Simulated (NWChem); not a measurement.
# C5H8; SMILES C=C=C(C)C

Computed with NWChem. Pople sets run with spherical d functions. B3LYP is NWChem's, with the RPA form of VWN correlation. Each level has its own optimisation; frequencies are unscaled. Brackets give each atom's bonded neighbours.

```json
[
 {"level": "Hartree-Fock/STO-3G", "r C–C [C(CC)–C(CHH)] (Å)": "1.288", "r C–H [C(CHH)–H(C)] (Å)": "1.083", "r C–C [C(CC)–C(CCC)] (Å)": "1.292", "r C–C [C(CCC)–C(CHHH)] (Å)": "1.530", "highest harmonic frequency (cm⁻¹)": "3768", "lowest (cm⁻¹)": "153", "zero-point energy (kcal/mol)": "83.8", "dipole (D)": "0.50"},
 {"level": "Hartree-Fock/3-21G", "r C–C [C(CC)–C(CHH)] (Å)": "1.294", "r C–H [C(CHH)–H(C)] (Å)": "1.075", "r C–C [C(CC)–C(CCC)] (Å)": "1.293", "r C–C [C(CCC)–C(CHHH)] (Å)": "1.520", "highest harmonic frequency (cm⁻¹)": "3365", "lowest (cm⁻¹)": "173", "zero-point energy (kcal/mol)": "75.8", "dipole (D)": "0.58"},
 {"level": "Hartree-Fock/6-31G*", "r C–C [C(CC)–C(CHH)] (Å)": "1.298", "r C–H [C(CHH)–H(C)] (Å)": "1.077", "r C–C [C(CC)–C(CCC)] (Å)": "1.299", "r C–C [C(CCC)–C(CHHH)] (Å)": "1.512", "highest harmonic frequency (cm⁻¹)": "3389", "lowest (cm⁻¹)": "178", "zero-point energy (kcal/mol)": "75.6", "dipole (D)": "0.54"},
 {"level": "B3LYP/6-31G*", "r C–C [C(CC)–C(CHH)] (Å)": "1.308", "r C–H [C(CHH)–H(C)] (Å)": "1.089", "r C–C [C(CC)–C(CCC)] (Å)": "1.312", "r C–C [C(CCC)–C(CHHH)] (Å)": "1.515", "highest harmonic frequency (cm⁻¹)": "3198", "lowest (cm⁻¹)": "173", "zero-point energy (kcal/mol)": "70.8", "dipole (D)": "0.58"},
 {"level": "LDA (Slater exchange, VWN5)/def2-SVP", "r C–C [C(CC)–C(CHH)] (Å)": "1.310", "r C–H [C(CHH)–H(C)] (Å)": "1.107", "r C–C [C(CC)–C(CCC)] (Å)": "1.317", "r C–C [C(CCC)–C(CHHH)] (Å)": "1.495", "highest harmonic frequency (cm⁻¹)": "3117", "lowest (cm⁻¹)": "171", "zero-point energy (kcal/mol)": "67.8", "dipole (D)": "0.65"},
 {"level": "PBE/def2-SVP", "r C–C [C(CC)–C(CHH)] (Å)": "1.318", "r C–H [C(CHH)–H(C)] (Å)": "1.105", "r C–C [C(CC)–C(CCC)] (Å)": "1.325", "r C–C [C(CCC)–C(CHHH)] (Å)": "1.514", "highest harmonic frequency (cm⁻¹)": "3120", "lowest (cm⁻¹)": "164", "zero-point energy (kcal/mol)": "68.0", "dipole (D)": "0.64"},
 {"level": "BLYP/def2-SVP", "r C–C [C(CC)–C(CHH)] (Å)": "1.320", "r C–H [C(CHH)–H(C)] (Å)": "1.105", "r C–C [C(CC)–C(CCC)] (Å)": "1.325", "r C–C [C(CCC)–C(CHHH)] (Å)": "1.524", "highest harmonic frequency (cm⁻¹)": "3089", "lowest (cm⁻¹)": "162", "zero-point energy (kcal/mol)": "67.8", "dipole (D)": "0.62"},
 {"level": "PBE0/def2-SVP", "r C–C [C(CC)–C(CHH)] (Å)": "1.309", "r C–H [C(CHH)–H(C)] (Å)": "1.096", "r C–C [C(CC)–C(CCC)] (Å)": "1.315", "r C–C [C(CCC)–C(CHHH)] (Å)": "1.505", "highest harmonic frequency (cm⁻¹)": "3223", "lowest (cm⁻¹)": "166", "zero-point energy (kcal/mol)": "70.4", "dipole (D)": "0.63"}
]
```
